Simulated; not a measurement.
# HInOSe: molecular dynamics

The plan is to follow the molecule's vibrations and see whether its bonds hold. The start is relaxed first. Runs: 150 steps of 0.5 fs under a Langevin thermostat, set from 1000 K to 250 K by a schedule; 150 steps of 1 fs at constant energy, with velocities drawn for 200 K. SMILES of the start: [O]1[Se][InH]1.

All numbers below are computed with an electronic-structure code (RKS BLYP-D4/def2-SVP).

## Step 1: The structure to begin with

Bond lengths: O1–Se2 1.927 Å, O1–In3 2.029 Å, Se2–In3 2.424 Å, In3–H4 1.742 Å. Angles: O1–Se2–In3 54.1°, Se2–O1–In3 75.5°, O1–In3–Se2 50.3°, O1–In3–H4 124.2°, Se2–In3–H4 174.6°.

Coordinates:

```xyz
4

O     0.2550   -1.2406    0.5574
Se    1.5142    0.0335    1.2681
In   -0.2352    0.5114   -0.3400
H    -1.5341    0.6958   -1.4854
```

## Step 2: Preparing the start

Contents of input.yaml:

```yaml
crystal:
  periodic: [false, false, false]
  atoms:
    - { symbol: O, position_ang: [0.255, -1.24063, 0.55735] }
    - { symbol: Se, position_ang: [1.51423, 0.03345, 1.26806] }
    - { symbol: In, position_ang: [-0.23518, 0.51142, -0.34] }
    - { symbol: H, position_ang: [-1.53406, 0.69576, -1.48541] }
basis:
  gaussian: { orbitals: def2-SVP }
hamiltonian:
  xc: blyp
  dispersion: d4
relax:
  f_tol: 0.02
  max_steps: 40
scf:
  lower_state_search: "off"
```

Started as:

```sh
$ dft run input.yaml --threads 1 --pin off --max-ram 2048MiB --backend cpu --events-out ev --progress --plain --runs-dir out
```

Log (excerpt; [...] marks lines left out):

```text
Warning: RAYON_NUM_THREADS=1 ignored (pool sized by the plan → 1); use --threads N
[...]
Functional definition: BLYP
[...]
863 factors; their error is unknown
[...]
mean field -72575.23497619 eV, -2667.0906921140 hartree, gradient 6.2e-7 eV, S^2 0.000000; 0 other end points of the search recorded, 0 dependent functions left out
[...]
reference -72575.23527572 eV, -2667.0907031212 hartree; 32, 32 occupied and 45, 45 virtual orbitals, 863 factors
relax step   1: F+E_penalty+E_count = -72575.42758297 eV  Δ(F+E_penalty+E_count) = +0.000e0 eV  max|allowed force component| = 1.478e0 eV/Å  Δτ_max = 0.0000 Å  (19 SCF iters, accepted)
[...]
relax step   6: F+E_penalty+E_count = -72575.58657255 eV  Δ(F+E_penalty+E_count) = -3.750e-4 eV  max|allowed force component| = 3.848e-2 eV/Å  Δτ_max = 0.0133 Å  (22 SCF iters, accepted)
[...]
relax step   7: F+E_penalty+E_count = -72575.58665840 eV  Δ(F+E_penalty+E_count) = -8.585e-5 eV  max|allowed force component| = 1.592e-3 eV/Å  Δτ_max = 0.0043 Å  (22 SCF iters, accepted)
Total energy: -72575.58695943 eV, -2667.1036272593 hartree
Atom 0 at     0.303669    -1.352079     0.629026 Å, force     0.000903     0.001539     0.000571 eV/Å
Atom 1 at     1.540228     0.148799     1.257804 Å, force    -0.000427    -0.001592     0.000475 eV/Å
Atom 2 at    -0.351234     0.313786    -0.382213 Å, force     0.001043    -0.000214    -0.000480 eV/Å
Atom 3 at    -1.492672     0.889493    -1.504617 Å, force    -0.001518     0.000267    -0.000566 eV/Å
Dipole moment:    -0.392176     0.518983    -0.473503 e Å
Checks for a lower state left out: stability, starts, cluster_reference, orbital_swaps, neighbouring_geometries, increment
```

Run time: 12 s. Hardware: 1 thread of Arm Neoverse V2, shared host; peak memory 0.11 GiB.

Relaxation path:

```
step  energy from step 1 (eV)  largest force component (eV/Å)
   1                   0.0000                          1.4782
   2                  -0.1056                          0.5021
   3                  -0.1434                          0.2728
   4                  -0.1557                          0.1909
   5                  -0.1586                          0.0784
   6                  -0.1590                          0.0385
   7                  -0.1591                          0.0016
```

Step 1 is the start.

After: Bond lengths: O1–Se2 2.044 Å, O1–In3 2.056 Å, Se2–In3 2.509 Å, In3–H4 1.701 Å. Angles: O1–Se2–In3 52.5°, Se2–O1–In3 75.5°, O1–In3–Se2 52.0°, O1–In3–H4 144.3°, Se2–In3–H4 163.6°.

## Step 3: Run 1

150 steps of 0.5 fs under a Langevin thermostat, set from 1000 K to 250 K by a schedule, from the relaxed start.

Contents of input.yaml:

```yaml
crystal:
  periodic: [false, false, false]
  atoms:
    - { symbol: O, position_ang: [0.303669, -1.352079, 0.629026] }
    - { symbol: Se, position_ang: [1.540228, 0.148799, 1.257804] }
    - { symbol: In, position_ang: [-0.351234, 0.313786, -0.382213] }
    - { symbol: H, position_ang: [-1.492672, 0.889493, -1.504617] }
basis:
  gaussian: { orbitals: def2-SVP }
hamiltonian:
  xc: blyp
  dispersion: d4
md:
  timestep: 0.5
  n_steps: 150
  ensemble: nvt_langevin
  temperature: 1000.0
  initial_velocities: maxwell_boltzmann
  seed: 472649
  friction: 0.005
  temperature_schedule:
    - { n_steps: 37, end_temperature: 1000.0 }
    - { n_steps: 113, end_temperature: 250.0 }
scf:
  lower_state_search: "off"
```

Started as:

```sh
$ dft run input.yaml --threads 1 --pin off --max-ram 2048MiB --backend cpu --events-out ev --progress --plain --runs-dir out
```

Log (excerpt; [...] marks lines left out):

```text
Warning: RAYON_NUM_THREADS=1 ignored (pool sized by the plan → 1); use --threads N
[...]
[... 1 set-up line as earlier in the session ...]
[...]
863 factors; their error is unknown
[...]
mean field -72575.39529599 eV, -2667.0965837579 hartree, gradient 4.0e-6 eV, S^2 0.000000; 0 other end points of the search recorded, 0 dependent functions left out
[...]
reference -72575.39559705 eV, -2667.0965948217 hartree; 32, 32 occupied and 45, 45 virtual orbitals, 863 factors
md step     0: t =     0.00 fs  T =   750.0 K (target 1000.0 K)  F+E_penalty+E_count = -72575.58665839 eV  E_kin = 0.387780 eV  (19 SCF iters)
[...]
md step    19: t =     9.50 fs  T =   947.6 K (target 1000.0 K)  F+E_penalty+E_count = -72575.46948031 eV  E_kin = 0.489939 eV  (22 SCF iters, 3 dispersion substeps)
[...]
md step    38: t =    19.00 fs  T =   711.1 K (target 996.7 K)  F+E_penalty+E_count = -72575.25141331 eV  E_kin = 0.367665 eV  (22 SCF iters, 3 dispersion substeps)
[...]
md step    57: t =    28.50 fs  T =   561.4 K (target 870.6 K)  F+E_penalty+E_count = -72575.18065790 eV  E_kin = 0.290252 eV  (23 SCF iters, 3 dispersion substeps)
[...]
md step    74: t =    37.00 fs  T =   864.2 K (target 757.7 K)  F+E_penalty+E_count = -72575.35726479 eV  E_kin = 0.446832 eV  (22 SCF iters, 3 dispersion substeps)
md step    75: t =    37.50 fs  T =   887.8 K (target 751.1 K)  F+E_penalty+E_count = -72575.37558074 eV  E_kin = 0.459024 eV  (22 SCF iters, 3 dispersion substeps)
```

## Step 4: The log goes on: dynamics from the start

The log, continued (excerpt; [...] marks lines left out):

```text
md step    76: t =    38.00 fs  T =   929.6 K (target 744.5 K)  F+E_penalty+E_count = -72575.39152627 eV  E_kin = 0.480650 eV  (22 SCF iters, 3 dispersion substeps)
[...]
md step    94: t =    47.00 fs  T =   948.3 K (target 625.0 K)  F+E_penalty+E_count = -72575.43162545 eV  E_kin = 0.490297 eV  (22 SCF iters, 3 dispersion substeps)
[...]
md step   112: t =    56.00 fs  T =   808.2 K (target 505.5 K)  F+E_penalty+E_count = -72575.40711722 eV  E_kin = 0.417878 eV  (22 SCF iters, 3 dispersion substeps)
[...]
md step   130: t =    65.00 fs  T =   544.3 K (target 386.1 K)  F+E_penalty+E_count = -72575.28981008 eV  E_kin = 0.281416 eV  (23 SCF iters, 3 dispersion substeps)
[...]
md step   148: t =    74.00 fs  T =   423.3 K (target 266.6 K)  F+E_penalty+E_count = -72575.28602385 eV  E_kin = 0.218855 eV  (22 SCF iters, 3 dispersion substeps)
[...]
md step   149: t =    74.50 fs  T =   427.9 K (target 260.0 K)  F+E_penalty+E_count = -72575.29665587 eV  E_kin = 0.221260 eV  (22 SCF iters, 3 dispersion substeps)
[...]
md step   150: t =    75.00 fs  T =   457.0 K (target 253.3 K)  F+E_penalty+E_count = -72575.31149046 eV  E_kin = 0.236294 eV  (22 SCF iters, 3 dispersion substeps)
Total energy: -72575.31179122 eV, -2667.0935150141 hartree
Atom 0 at     0.333916    -1.305235     0.549482 Å, force     0.238730    -0.041509     0.532095 eV/Å
Atom 1 at     1.484191     0.284900     1.275811 Å, force    -0.684084    -0.206005    -0.409115 eV/Å
Atom 2 at    -0.213809     0.206497    -0.677480 Å, force     1.074067    -0.051708     1.052454 eV/Å
Atom 3 at    -0.519232     0.285057    -2.266557 Å, force    -0.628713     0.299221    -1.175434 eV/Å
Dipole moment:    -0.423126     0.472710    -0.559186 e Å
Checks for a lower state left out: stability, starts, cluster_reference, orbital_swaps, neighbouring_geometries, increment
```

Wall time 3.7 min (1 thread of Arm Neoverse V2, shared host); peak memory 0.1 GiB.

## Step 5: Frames and traces

One step in 6; energies are changes from step 0:

```
time (fs)  T (K)  potential energy change (meV/atom)
      0.0    750                                 0.0
      3.0    661                                 7.4
      6.0    788                                19.5
      9.0    914                                28.2
     12.0    999                                41.0
     15.0    832                                72.7
     18.0    714                                82.5
     21.0    681                                96.2
     24.0    453                               115.8
     27.0    458                               111.1
     30.0    636                                92.3
     33.0    710                                86.6
     36.0    842                                67.1
     39.0    875                                42.8
     42.0    828                                43.1
     45.0    811                                46.4
     48.0   1014                                32.8
     51.0   1122                                24.6
     54.0    886                                40.7
     57.0    802                                45.1
     60.0    660                                55.0
     63.0    527                                73.0
     66.0    569                                71.6
     69.0    587                                61.8
     72.0    478                                72.9
     75.0    457                                68.8
```

time (fs), T (K) and a bar:
```
      0.0        750 ##############
      3.5        641 #########
      6.5        835 ##################
     10.0       1036 ###########################
     13.0        994 #########################
     16.5        750 ##############
     19.5        709 ############
     23.0        539 #####
     26.0        437 
     29.5        596 #######
     32.5        691 ############
     36.0        842 ##################
     39.0        875 ####################
     42.5        814 #################
     45.5        806 #################
     49.0       1097 ##############################
     52.0       1087 ##############################
     55.5        853 ###################
     58.5        757 ###############
     62.0        543 #####
     65.0        544 #####
     68.5        590 #######
     71.5        479 ##
     75.0        457 #
```

## Step 6: Snapshots as a file

Extended XYZ, with forces in eV/Å:

```xyz
4
time_fs=9.5 T=948 dE=0.1172
O     0.329   -1.357    0.696   -0.359   -0.162   -0.348
Se    1.502    0.159    1.243    0.777    0.261    0.406
In   -0.312    0.298   -0.404   -0.906    0.253   -0.059
H    -1.695    1.056   -1.171    0.487   -0.351    0.002
4
time_fs=19.0 T=711 dE=0.3352
O     0.332   -1.358    0.737   -0.346   -0.283   -0.359
Se    1.472    0.179    1.218    1.419    0.264    0.811
In   -0.268    0.277   -0.437   -0.979    0.066    0.075
H    -1.751    1.009   -0.809   -0.094   -0.046   -0.527
4
time_fs=28.0 T=526 dE=0.4200
O     0.326   -1.341    0.734   -0.242   -0.610   -0.119
Se    1.451    0.202    1.200    1.756    0.317    1.133
In   -0.240    0.256   -0.468   -2.270    0.653   -0.711
H    -1.863    0.894   -0.859    0.757   -0.360   -0.303
4
time_fs=37.5 T=888 dE=0.2111
O     0.320   -1.377    0.702    0.108    0.139   -0.051
Se    1.451    0.222    1.198    1.055   -0.138    0.802
In   -0.224    0.238   -0.510   -0.901   -0.091   -0.207
H    -1.695    0.603   -1.207   -0.263    0.090   -0.544
4
time_fs=47.0 T=948 dE=0.1550
O     0.310   -1.412    0.650    0.357    0.766    0.048
Se    1.465    0.242    1.215    0.224   -0.492    0.369
In   -0.214    0.229   -0.549   -1.455   -0.281   -1.098
H    -1.543    0.399   -1.786    0.875    0.007    0.681
4
time_fs=56.0 T=808 dE=0.1795
O     0.305   -1.423    0.603    0.466    1.080    0.203
Se    1.480    0.263    1.239   -0.498   -0.682   -0.087
In   -0.214    0.220   -0.588    0.536   -0.645    0.474
H    -0.949    0.196   -2.067   -0.504    0.247   -0.590
4
time_fs=65.5 T=526 dE=0.2926
O     0.313   -1.376    0.565    0.404    0.576    0.422
Se    1.489    0.277    1.259   -0.651   -0.515   -0.255
In   -0.216    0.212   -0.630    0.309   -0.312   -1.157
H    -0.647    0.169   -2.399   -0.062    0.251    0.990
4
time_fs=75.0 T=457 dE=0.2752
O     0.334   -1.305    0.549    0.239   -0.042    0.532
Se    1.484    0.285    1.276   -0.684   -0.206   -0.409
In   -0.214    0.206   -0.677    1.074   -0.052    1.052
H    -0.519    0.285   -2.267   -0.629    0.299   -1.175
```

On run 1: Under a schedule from 1000 to 250 K over 75 fs, the atoms average 504 K over the last tenth of the run. Such a rate, of order 10^16 K/s, is far beyond any furnace or quench, and the atoms lag the set-point. No bond forms or breaks.

(Continued in part 2 of 2.)
